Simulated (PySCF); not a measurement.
**C5H9FO3: a tour of settings**

Aim: see how C5H9FO3 (`CO[C@@H]1OCC[C@@H](F)O1`) answers to the choice of functional, basis, grid and SCF options, and what happens with inputs that are wrong on purpose.

Programs: PySCF 2.14.0, with density-fitted response routines of our own. Each step states its level of theory. These are calculated values for one molecule, in the gas phase or a continuum, unless marked as measured. Atoms are numbered from 0 throughout.

### Step 1. The starting structure

18 atoms, charge 0, multiplicity 1; geometry from: GFN2-xTB.

Bonds of the start (Å): C0–O1 1.41, O1–C2 1.39, C2–O3 1.39, O3–C4 1.42, C4–C5 1.53, C5–C6 1.53, C6–F7 1.36, C6–O8 1.41, O8–C2 1.38, C0–H9 1.09, C0–H10 1.09, C0–H11 1.09, C2–H12 1.10, C4–H13 1.10, C4–H14 1.09, C5–H15 1.09, C5–H16 1.09, C6–H17 1.10.

### Step 2. Ultraviolet spectrum: B97-D/pcX-1

What the job is given:

```
{"job": {"kind": "uv", "xc": "B97-D", "basis": "pcX-1", "nstates": 1, "ntriplets": 0, "tda": true, "scf": {"guess": "1e", "max_cycle": 68}}, "charge": 0, "multiplicity": 1}
C      2.568649     0.506069     0.051684
O      1.308273     0.268416     0.647219
C      0.638251    -0.836312     0.121431
O      0.151005    -0.586836    -1.155543
C     -0.852982     0.420644    -1.165516
C     -1.994339     0.032765    -0.226931
C     -1.371314    -0.265058     1.134296
F     -2.295921    -0.808594     1.970580
O     -0.347665    -1.221639     1.012784
H      3.237806    -0.344124     0.216563
H      2.467890     0.681343    -1.023150
H      2.966561     1.392174     0.539993
H      1.313382    -1.701547     0.020515
H     -0.417036     1.377929    -0.850252
H     -1.184245     0.490718    -2.201981
H     -2.728680     0.831908    -0.143492
H     -2.478238    -0.877963    -0.584260
H     -0.990155     0.646424     1.624403
```

Method: B97-D/pcX-1.

Launch:

```console
$ OMP_NUM_THREADS=1 python probes_run.py task.json out
```

One launch serves the whole session: the jobs run in the order shown.

Output:

```text
KeyError: 'Element h (Z=1) not found in basis pcX-1 version 1'
```

Run time: 0.04 s. Hardware: 1 thread of Intel Xeon Platinum 8259CL at 2.50GHz, shared host.

**What went wrong.** The basis pcX-1 has no functions for an element of the molecule, so the input was refused before any integral. The remedy is to choose a basis that covers all elements.

### Step 3. Excited states and response: PBE0/STO-3G

Settings changed since step 2:

```diff
@@ -1,2 +1,2 @@
-{"job": {"kind": "uv", "xc": "B97-D", "basis": "pcX-1", "nstates": 1, "ntriplets": 0, "tda": true, "scf": {"guess": "1e", "max_cycle": 68}}, "charge": 0, "multiplicity": 1}
+{"job": {"kind": "uv", "xc": "PBE0", "basis": "STO-3G", "nstates": 3, "ntriplets": 2, "tda": false, "scf": {"guess": "atom"}}, "charge": 0, "multiplicity": 1}
 C      2.568649     0.506069     0.051684
```

With the program's defaults for keys left out, this is: TDDFT PBE0/STO-3G, vertical, gas phase, core orbitals frozen in the response.

Output:

```text
final grid: 149616 points
cycle   1  E = -513.9075061908  dE = -3.445e-01  |g| = 6.252e-01  |ddm| = 5.889e+00
cycle   2  E = -513.9191137218  dE = -1.161e-02  |g| = 6.283e-01  |ddm| = 1.562e+00
cycle   3  E = -514.0289412966  dE = -1.098e-01  |g| = 2.089e-02  |ddm| = 7.641e-01
cycle   4  E = -514.0290241761  dE = -8.288e-05  |g| = 1.388e-02  |ddm| = 4.674e-02
cycle   5  E = -514.0290817522  dE = -5.758e-05  |g| = 1.577e-03  |ddm| = 1.963e-02
cycle   6  E = -514.0290824949  dE = -7.427e-07  |g| = 5.364e-04  |ddm| = 3.070e-03
cycle   7  E = -514.0290825829  dE = -8.801e-08  |g| = 1.037e-04  |ddm| = 8.513e-04
cycle   8  E = -514.0290825864  dE = -3.523e-09  |g| = 1.764e-05  |ddm| = 1.645e-04
cycle   9  E = -514.0290825865  dE = -8.913e-11  |g| = 4.776e-06  |ddm| = 3.000e-05
converged SCF energy = -514.0290825865

Static polarisability (au): isotropic 34.167, principal 28.504 31.351 42.646

Singlet excitations
state   eV       nm        f      main configurations
  1  10.6424    116.5   0.00389   H->L 0.83
  2  10.8343    114.4   0.01129   H-1->L 0.50, H->L+1 0.26, H-2->L 0.08
  3  10.9807    112.9   0.00497   H-2->L 0.56, H-1->L 0.22

Triplet excitations (Tamm-Dancoff, eV): 9.4655 9.5135
```

It took 11 s on 1 thread of Intel Xeon Platinum 8259CL at 2.50GHz, shared host; peak memory 0.47 GiB.

The orbitals next to the gap, with their largest atomic shares:

```
orbital     eV                      atoms
 HOMO−3  -5.77   F7 70 %, O8 12 %, O3 4 %
 HOMO−2  -4.73  O3 45 %, O1 24 %, O8 14 %
 HOMO−1  -4.62  O1 43 %, O8 19 %, O3 19 %
   HOMO  -4.39  O8 29 %, O1 28 %, O3 25 %
   LUMO   8.07  C4 24 %, C2 16 %, O3 14 %
 LUMO+1   8.61  C0 19 %, O8 18 %, C6 18 %
 LUMO+2   8.95  C2 22 %, C6 20 %, O1 14 %
```

With each of the 3 states as a Gaussian band of 0.4 eV half-width at 1/e, the curve within the window shown has maxima at 115 nm (ε 750) L/(mol cm). Beyond the last state computed it falls off for lack of states. The curve at chosen wavelengths:

| nm | ε (L/mol/cm) |
| --- | --- |
| 110 | 259 |
| 111 | 401 |
| 112 | 552 |
| 113 | 678 |
| 114 | 749 |
| 115 | 749 |
| 116 | 682 |
| 117 | 569 |
| 118 | 436 |
| 119 | 309 |
| 120 | 204 |
| 121 | 125 |
| 122 | 71 |
| 123 | 38 |

Further results of this job:

```
           property  computed
  dipole moment (D)      1.89
polarisability (Å³)      5.06
 HOMO–LUMO gap (eV)     12.46
      −ε(HOMO) (eV)      4.39
```

### Step 4. Excited states and response: BLYP/3-21G in dimethylsulfoxide

Settings changed since step 3:

```diff
@@ -1,2 +1,2 @@
-{"job": {"kind": "uv", "xc": "PBE0", "basis": "STO-3G", "nstates": 3, "ntriplets": 2, "tda": false, "scf": {"guess": "atom"}}, "charge": 0, "multiplicity": 1}
+{"job": {"kind": "uv", "xc": "BLYP", "basis": "3-21G", "solvent": "dimethylsulfoxide", "nstates": 25, "ntriplets": 2, "tda": false, "grid": 4}, "charge": 0, "multiplicity": 1}
 C      2.568649     0.506069     0.051684
```

With the program's defaults for keys left out, this is: TDDFT BLYP/3-21G, vertical, IEF-PCM dimethylsulfoxide (non-equilibrium linear response), core orbitals frozen in the response.

Output:

```text
coarse grid: 15360 points
cycle   1  E = -518.1000041163  dE =  1.179e+00  |g| = 1.107e+00  |ddm| = 4.161e+00
cycle   2  E = -517.7084876513  dE =  3.915e-01  |g| = 1.867e+00  |ddm| = 2.564e+00
cycle   3  E = -518.3119882401  dE = -6.035e-01  |g| = 1.221e-01  |ddm| = 1.650e+00
cycle   4  E = -518.3149099609  dE = -2.922e-03  |g| = 5.653e-02  |ddm| = 1.910e-01
cycle   5  E = -518.3156127814  dE = -7.028e-04  |g| = 1.411e-02  |ddm| = 6.923e-02
cycle   6  E = -518.3156455039  dE = -3.272e-05  |g| = 4.722e-03  |ddm| = 1.625e-02
cycle   7  E = -518.3156491645  dE = -3.661e-06  |g| = 1.587e-03  |ddm| = 5.525e-03
final grid: 398032 points
cycle   8  E = -518.4187400496  dE = -3.261e-05  |g| = 8.940e-03  |ddm| = 2.465e-02
cycle   9  E = -518.4187129142  dE =  2.714e-05  |g| = 1.499e-02  |ddm| = 2.254e-02
cycle  10  E = -518.4187554136  dE = -4.250e-05  |g| = 1.050e-03  |ddm| = 1.501e-02
cycle  11  E = -518.4187556213  dE = -2.076e-07  |g| = 2.191e-04  |ddm| = 1.049e-03
cycle  12  E = -518.4187556296  dE = -8.374e-09  |g| = 1.085e-04  |ddm| = 3.125e-04
cycle  13  E = -518.4187556317  dE = -2.055e-09  |g| = 1.772e-05  |ddm| = 1.118e-04
cycle  14  E = -518.4187556317  dE = -5.593e-11  |g| = 4.510e-06  |ddm| = 1.867e-05
converged SCF energy = -518.4187556317

Static polarisability (au): isotropic 70.213, principal 63.298 66.098 81.241

Singlet excitations
state   eV       nm        f      main configurations
  1   7.9331    156.3   0.00160   H->L 0.98
  2   8.3387    148.7   0.00722   H->L+1 0.72, H-1->L 0.26
  3   8.4492    146.7   0.00901   H-1->L 0.70, H->L+1 0.25
  4   8.5004    145.9   0.00867   H-2->L 0.97
  5   8.6678    143.0   0.02956   H->L+2 0.91
  6   8.8241    140.5   0.00703   H-1->L+1 0.66, H->L+3 0.30
  7   8.8566    140.0   0.05431   H->L+3 0.62, H-1->L+1 0.30
  8   8.9629    138.3   0.02467   H-2->L+1 0.96
  9   9.1251    135.9   0.03343   H-1->L+2 0.89
 10   9.2415    134.2   0.00771   H->L+4 0.69, H-2->L+2 0.24
 11   9.2552    134.0   0.00578   H-1->L+3 0.78, H->L+4 0.09
 12   9.2976    133.4   0.01711   H-2->L+2 0.55, H-2->L+3 0.10, H->L+4 0.10
 13   9.3900    132.0   0.00664   H->L+5 0.63, H-2->L+3 0.23
 14   9.4274    131.5   0.00309   H-2->L+3 0.59, H->L+5 0.16, H->L+4 0.08
 15   9.6048    129.1   0.00430   H->L+6 0.46, H-3->L 0.34, H-1->L+4 0.14
 16   9.6303    128.7   0.01451   H-3->L 0.58, H->L+6 0.31
 17   9.7101    127.7   0.00459   H-1->L+4 0.52, H->L+7 0.30, H-1->L+5 0.10
 18   9.7511    127.1   0.01362   H->L+7 0.65, H-1->L+4 0.16, H-1->L+5 0.09
 19   9.8648    125.7   0.01395   H-2->L+4 0.74, H-1->L+5 0.11
 20   9.8952    125.3   0.01885   H-1->L+5 0.58, H-2->L+4 0.14
 21   9.9417    124.7   0.00045   H-4->L 0.79, H-2->L+5 0.11
 22   9.9613    124.5   0.01125   H-2->L+5 0.80, H-4->L 0.09
 23  10.0226    123.7   0.00109   H->L+8 0.38, H-3->L+1 0.26, H-5->L 0.23
 24  10.0570    123.3   0.00412   H-3->L+1 0.40, H->L+8 0.40
 25  10.0750    123.1   0.01504   H-5->L 0.67, H-3->L+1 0.22

Triplet excitations (Tamm-Dancoff, eV): 7.7401 8.1334
```

Run time: 46 s. Hardware: 1 thread of Intel Xeon Platinum 8259CL at 2.50GHz, shared host; peak memory 0.63 GiB.

In short: HOMO -5.48 eV, LUMO 2.37 eV; lowest singlet 7.93 eV.

### Step 5. Indirect couplings: PW91/pcseg-1

Settings changed since step 4:

```diff
@@ -1,2 +1,2 @@
-{"job": {"kind": "uv", "xc": "BLYP", "basis": "3-21G", "solvent": "dimethylsulfoxide", "nstates": 25, "ntriplets": 2, "tda": false, "grid": 4}, "charge": 0, "multiplicity": 1}
+{"job": {"kind": "j", "xc": "PW91", "basis": "pcseg-1", "scf": {"damp": 0.2}, "grid": 3}, "charge": 0, "multiplicity": 1}
 C      2.568649     0.506069     0.051684
```

With the program's defaults for keys left out, this is: PW91/pcseg-1 indirect spin-spin coupling, non-relativistic, gas phase.

Output:

```text
damping 0.20 in the first 6 cycles
final grid: 215376 points
cycle   1  E = -520.9824646344  dE =  1.304e+00  |g| = 1.009e+00  |ddm| = 4.210e+00
cycle   2  E = -520.8985107971  dE =  8.395e-02  |g| = 1.233e+00  |ddm| = 1.833e+00
cycle   3  E = -520.7518420455  dE =  1.467e-01  |g| = 1.535e+00  |ddm| = 2.038e+00
cycle   4  E = -520.4028126418  dE =  3.490e-01  |g| = 2.057e+00  |ddm| = 2.844e+00
cycle   5  E = -519.9883246345  dE =  4.145e-01  |g| = 2.555e+00  |ddm| = 3.444e+00
cycle   6  E = -513.4281112306  dE =  6.560e+00  |g| = 5.634e+00  |ddm| = 1.340e+01
cycle   7  E = -484.0015408789  dE =  2.943e+01  |g| = 9.596e+00  |ddm| = 1.609e+01
cycle   8  E = -507.4611366764  dE = -2.346e+01  |g| = 5.095e+00  |ddm| = 1.737e+01
cycle   9  E = -499.6125019649  dE =  7.849e+00  |g| = 6.093e+00  |ddm| = 2.253e+01
cycle  10  E = -520.8536913063  dE = -2.124e+01  |g| = 1.225e+00  |ddm| = 1.676e+01
cycle  11  E = -520.9758439195  dE = -1.222e-01  |g| = 1.029e+00  |ddm| = 2.074e+00
cycle  12  E = -521.1567406737  dE = -1.809e-01  |g| = 2.812e-01  |ddm| = 9.592e-01
cycle  13  E = -521.1686455503  dE = -1.190e-02  |g| = 1.434e-01  |ddm| = 3.537e-01
cycle  14  E = -521.1724614906  dE = -3.816e-03  |g| = 3.670e-02  |ddm| = 1.281e-01
cycle  15  E = -521.1726857882  dE = -2.243e-04  |g| = 2.010e-02  |ddm| = 5.514e-02
cycle  16  E = -521.1727612571  dE = -7.547e-05  |g| = 6.694e-03  |ddm| = 2.039e-02
cycle  17  E = -521.1727678503  dE = -6.593e-06  |g| = 3.640e-03  |ddm| = 8.312e-03
cycle  18  E = -521.1727705969  dE = -2.747e-06  |g| = 1.114e-03  |ddm| = 3.878e-03
cycle  19  E = -521.1727707391  dE = -1.422e-07  |g| = 7.470e-04  |ddm| = 1.600e-03
cycle  20  E = -521.1727708392  dE = -1.001e-07  |g| = 2.449e-04  |ddm| = 7.453e-04
cycle  21  E = -521.1727708494  dE = -1.022e-08  |g| = 9.982e-05  |ddm| = 2.514e-04
cycle  22  E = -521.1727708505  dE = -1.041e-09  |g| = 7.237e-05  |ddm| = 1.091e-04
cycle  23  E = -521.1727708515  dE = -9.932e-10  |g| = 6.015e-06  |ddm| = 5.746e-05
converged SCF energy = -521.1727708515

Indirect spin-spin couplings (Hz)
  i      j    bonds     total        FC       PSO       DSO        SD
  0 C    9 H    1    141.970   141.115     0.026     0.829         -
  0 C   10 H    1    143.045   142.197    -0.009     0.857         -
  0 C   11 H    1    145.207   144.449    -0.028     0.787         -
  0 C   12 H    3      3.459     3.376    -0.062     0.146         -
  1 O    7 F    4     -0.641    -0.480    -0.374     0.102     0.111
  1 O    9 H    2     -2.397    -1.770    -0.701     0.074         -
  1 O   10 H    2     -2.607    -1.951    -0.718     0.062         -
  1 O   11 H    2    -12.073   -11.356    -0.727     0.011         -
  1 O   12 H    2     -2.980    -3.207     0.202     0.025         -
  1 O   15 H    5     -0.218    -0.232    -0.082     0.095         -
  1 O   16 H    5     -0.206    -0.243    -0.134     0.170         -
  1 O   17 H    4      0.199     0.354     0.163    -0.318         -
  2 C    7 F    3      9.182     7.603     0.907    -0.321     0.993
  2 C    9 H    3      2.150     2.142    -0.188     0.195         -
  2 C   10 H    3      1.725     1.743    -0.194     0.176         -
  2 C   11 H    3     10.238    10.399     0.294    -0.455         -
  2 C   12 H    1    188.460   187.505    -0.763     1.718         -
  2 C   13 H    3      1.402     1.465    -0.229     0.166         -
  2 C   14 H    3      6.775     6.960     0.283    -0.468         -
  2 C   16 H    4     -0.165    -0.119     0.006    -0.052         -
  2 C   17 H    3      0.320     0.364    -0.202     0.158         -
  3 O    7 F    4     -0.905    -1.152     0.120     0.155    -0.028
  3 O    9 H    4     -0.366    -0.304    -0.119     0.056         -
  3 O   12 H    2    -20.024   -20.168     0.217    -0.073         -
  3 O   13 H    2     -2.486    -1.913    -0.567    -0.005         -
  3 O   14 H    2    -11.726   -11.093    -0.597    -0.036         -
  3 O   15 H    3     -1.863    -2.031    -0.054     0.221         -
  3 O   16 H    3     -0.430    -0.214    -0.145    -0.071         -
  4 C    7 F    3      9.009     9.221    -0.127    -0.260     0.175
  4 C    9 H    5     -0.157    -0.059     0.197    -0.294         -
  4 C   12 H    3      5.742     5.961     0.329    -0.549         -
  4 C   13 H    1    150.393   149.400    -0.205     1.198         -
  4 C   14 H    1    156.915   156.063    -0.230     1.082         -
  4 C   15 H    2      1.231     1.116     0.096     0.018         -
  4 C   16 H    2     -3.085    -3.074    -0.071     0.059         -
  4 C   17 H    3      0.659     0.620    -0.125     0.164         -
  5 C    7 F    2     20.387    22.195    -2.762     0.070     0.884
  5 C   12 H    4     -0.717    -0.576     0.242    -0.384         -
  5 C   13 H    2      1.014     0.992    -0.037     0.060         -
  5 C   14 H    2     -0.893    -0.869     0.010    -0.034         -
  5 C   15 H    1    141.544   139.942     0.548     1.054         -
  5 C   16 H    1    145.356   143.834     0.394     1.128         -
  5 C   17 H    2      7.878     7.932    -0.119     0.065         -
  6 C    7 F    1   -241.097  -253.926    -1.195     1.150    12.874
  6 C    9 H    5      0.238     0.314     0.163    -0.238         -
  6 C   12 H    3      5.469     5.627     0.312    -0.470         -
  6 C   13 H    3      1.831     1.650    -0.118     0.299         -
  6 C   14 H    3      8.292     8.354     0.244    -0.305         -
  6 C   15 H    2     -1.451    -1.401    -0.225     0.175         -
  6 C   16 H    2     -4.606    -4.653    -0.178     0.226         -
  6 C   17 H    1    178.158   177.431    -0.881     1.607         -
  7 F    8 O    2    -56.380   -47.358    -5.607    -0.086    -3.329
  7 F   10 H    6     -0.368     0.004     0.651    -1.031     0.008
  7 F   12 H    4     -0.306    -0.262     1.196    -1.416     0.176
  7 F   13 H    4     -1.038    -0.481     0.415    -1.054     0.082
  7 F   14 H    4      4.450     4.687     0.937    -1.323     0.150
  7 F   15 H    3      0.489    -0.515     1.344    -0.134    -0.206
  7 F   16 H    3      8.322     8.467    -0.100     0.344    -0.388
  7 F   17 H    2     46.600    47.935     2.507    -0.466    -3.376
  8 O   12 H    2    -14.766   -14.836     0.159    -0.089         -
  8 O   13 H    4     -0.354    -0.234    -0.201     0.081         -
  8 O   15 H    3     -0.904    -1.130    -0.006     0.232         -
  8 O   16 H    3     -1.113    -0.978    -0.057    -0.079         -
  8 O   17 H    2     -4.117    -4.100     0.018    -0.035         -
  9 H   10 H    2     -5.945    -5.436     1.705    -2.214         -
  9 H   11 H    2     -8.963    -8.320     1.865    -2.507         -
  9 H   12 H    4      0.941     0.232    -1.374     2.083         -
  9 H   13 H    6     -0.348    -0.006     0.672    -1.015         -
  9 H   14 H    6     -0.374     0.013     0.790    -1.177         -
  9 H   15 H    7     -0.387    -0.008     0.794    -1.172         -
  9 H   16 H    7     -0.354    -0.006     0.725    -1.073         -
  9 H   17 H    6     -0.231     0.049     0.595    -0.875         -
 10 H   11 H    2     -8.547    -7.934     1.822    -2.436         -
 10 H   12 H    4      0.278     0.239    -0.026     0.065         -
 10 H   13 H    6      0.488     0.068    -1.011     1.430         -
 10 H   15 H    7     -0.244    -0.001     0.510    -0.753         -
 10 H   16 H    7     -0.267     0.032     0.628    -0.927         -
 10 H   17 H    6     -0.188     0.009     0.405    -0.602         -
 11 H   12 H    4     -1.024    -0.453     1.136    -1.707         -
 11 H   14 H    6     -0.339    -0.011     0.658    -0.986         -
 11 H   15 H    7     -0.243    -0.006     0.494    -0.732         -
 11 H   16 H    7     -0.387    -0.002     0.804    -1.188         -
 12 H   13 H    4     -1.361    -0.656     1.278    -1.983         -
 12 H   14 H    4     -0.965    -0.355     1.332    -1.943         -
 12 H   15 H    5      0.538     1.215     1.301    -1.977         -
 12 H   17 H    4     -1.076    -0.429     1.258    -1.906         -
 13 H   14 H    2     -8.672    -8.299     1.402    -1.775         -
 13 H   15 H    3      0.951     0.776    -0.041     0.216         -
 13 H   16 H    3      9.243    10.082     1.594    -2.433         -
 13 H   17 H    4      0.438    -0.182    -1.215     1.835         -
 14 H   15 H    3      0.698     0.800     0.357    -0.460         -
 14 H   16 H    3      3.248     3.153    -0.001     0.096         -
 14 H   17 H    4     -0.992    -0.518     0.996    -1.469         -
 15 H   16 H    2    -10.161    -9.892     1.582    -1.852         -
 15 H   17 H    3      1.090     0.870    -0.121     0.341         -
 16 H   17 H    3      6.568     7.435     1.618    -2.485         -
```

It took 95 s on 1 thread of Intel Xeon Platinum 8259CL at 2.50GHz, shared host; peak memory 0.7 GiB.

The basis is not made for couplings: without tight functions at the nuclei these values are rough.

A choice of the couplings up to four bonds, sorted by the number of bonds, with means over like pairs; isotopes 13C, 19F, 1H, 17O:

```
   pair  bonds  J (Hz)  Fermi contact (Hz)  dihedral (°)
  C6–F7      1  -241.1              -253.9             –
 C2–H12      1   188.5               187.5             –
 C6–H17      1   178.2               177.4             –
 C4–H14      1   156.9               156.1             –
 C4–H13      1   150.4               149.4             –
 C5–H16      1   145.4               143.8             –
  C0–H9      1   143.4               142.6             –
 C5–H15      1   141.5               139.9             –
  F7–O8      2   -56.4               -47.4             –
 F7–H17      2    46.6                47.9             –
  C5–F7      2    20.4                22.2             –
 O3–H12      2   -20.0               -20.2             –
 O8–H12      2   -14.8               -14.8             –
 O3–H14      2   -11.7               -11.1             –
H15–H16      2   -10.2                -9.9             –
H13–H14      2    -8.7                -8.3             –
 C5–H17      2     7.9                 7.9             –
H13–H16      3     9.2                10.1           176
  C2–F7      3     9.2                 7.6           176
  C4–F7      3     9.0                 9.2          -171
 F7–H16      3     8.3                 8.5           -53
 C6–H14      3     8.3                 8.4           171
 C2–H14      3     6.8                 7.0          -177
H16–H17      3     6.6                 7.4          -172
 C4–H12      3     5.7                 6.0           174
 C6–H12      3     5.5                 5.6          -174
 F7–H14      4     4.5                 4.7             –
H12–H13      4    -1.4                -0.7             –
H12–H17      4    -1.1                -0.4             –
 F7–H13      4    -1.0                -0.5             –
```

The spin-dipole term was solved for some atoms only; pairs without it lack that part.

The response was solved for the nuclei of F, H alone, so couplings that need other nuclei can be missing.

Quadrupole couplings from the field gradients of the same density:

```
atom  isotope  eQq/h (MHz)     η
  O8      17O         11.2  0.87
  O1      17O        -10.9  0.97
  O3      17O        -10.5  0.99
```

(Continued in part 2 of 2.)
